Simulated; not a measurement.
# Al4O: the cost of one run

Method: DFT LDA, scalar-relativistic, plane waves, PAW.

2 further runs of the same task are left out: 2 set aside as unsound or not needed. Runs told in other sessions of the task aren't counted.

**1. The starting structure**

It takes space group Pm (No. 6, monoclinic). Conventional cell: a = 3.984 Å, b = 2.817 Å, c = 21.172 Å, α = 90.00°, β = 90.00°, γ = 90.00°. Al (site symmetry m) has 7 Al at 2.82 to 2.85 Å in its first shell of neighbours. Around Al (site symmetry m) lie 11 Al at 2.76 to 2.84 Å. Around Al (site symmetry m) lie 2 O at 2.69 Å and 11 Al at 2.77 to 2.85 Å. Al (site symmetry m) is surrounded by 1 O at 1.59 Å. O (site symmetry m) is surrounded by 1 Al at 1.59 Å.

Coordinates:

```xyz
5
Lattice="2.8172 0.0000 0.0000 0.0000 3.9841 0.0000 0.0000 0.0000 21.1723" Properties=species:S:1:pos:R:3 pbc="T T T"
Al    1.4086    1.9921    4.0000
Al    0.0000    0.0000    5.4086
Al    1.4086    1.9921    6.8539
Al    0.0000    0.0000    8.1723
O     0.0000    1.3280    9.0423
```

This is the geometry of the first run shown, built on a cell relaxed beforehand with the same method.

**2. What is varied**

Atoms count from 1 in the order of the input.

O is moved along a line over the surface and along the normal, above a rigid substrate.

- position of O5 along the second surface vector, from above Al4: 6 values from 0.00 to 3.32 Å, periodic
- height of O5 above the plane of Al4: 8 values from −0.30 to 3.63 Å

Nothing else is relaxed. Points are written as (first, second).

**3. Grid point (1.33 Å, 0.87 Å)**

A dipole layer in the vacuum cancels the field that periodic copies would set up if the slab's two faces differ.

Input file input.yaml:

```yaml
crystal:
  lattice:
    - [2.817186551, 0.0, 0.0]
    - [0.0, 3.9841034282, 0.0]
    - [0.0, 0.0, 21.1723116114]
  atoms:
    - { symbol: Al, position: [0.5, 0.5, 0.1889259932] }
    - { symbol: Al, position: [0.0, 0.0, 0.2554559642] }
    - { symbol: Al, position: [0.5, 0.5, 0.3237193632] }
    - { symbol: Al, position: [0.0, 0.0, 0.385990522] }
    - { symbol: O, position: [0.0, 0.3333333333, 0.4270819256], spin: 2.0 }
basis:
  ecutwfc: 420
kpoints:
  mp_grid: { grid: [9, 7, 1] }
hamiltonian:
  xc: lda
  pseudopotentials: { kind: paw, paw: { folder: soft_1 } }
scf:
  occupations: { method: gaussian, width: 0.1 }
output:
  forces: true
  eigenvalues: true
  populations: true
magnetization:
  spin_polarized: true
efield:
  axis: 3
  dipole_correction: true
  ramp_width: 0.04
```

Started as:

```bash
$ dft run input.yaml --threads 1 --pin off --max-ram 3072MiB --backend cpu --events-out ev --progress --plain --runs-dir out
```

What time and memory should one allow on 1 thread of Arm Neoverse N1, shared host?

About 45 s, with a peak of 0.42 GiB.
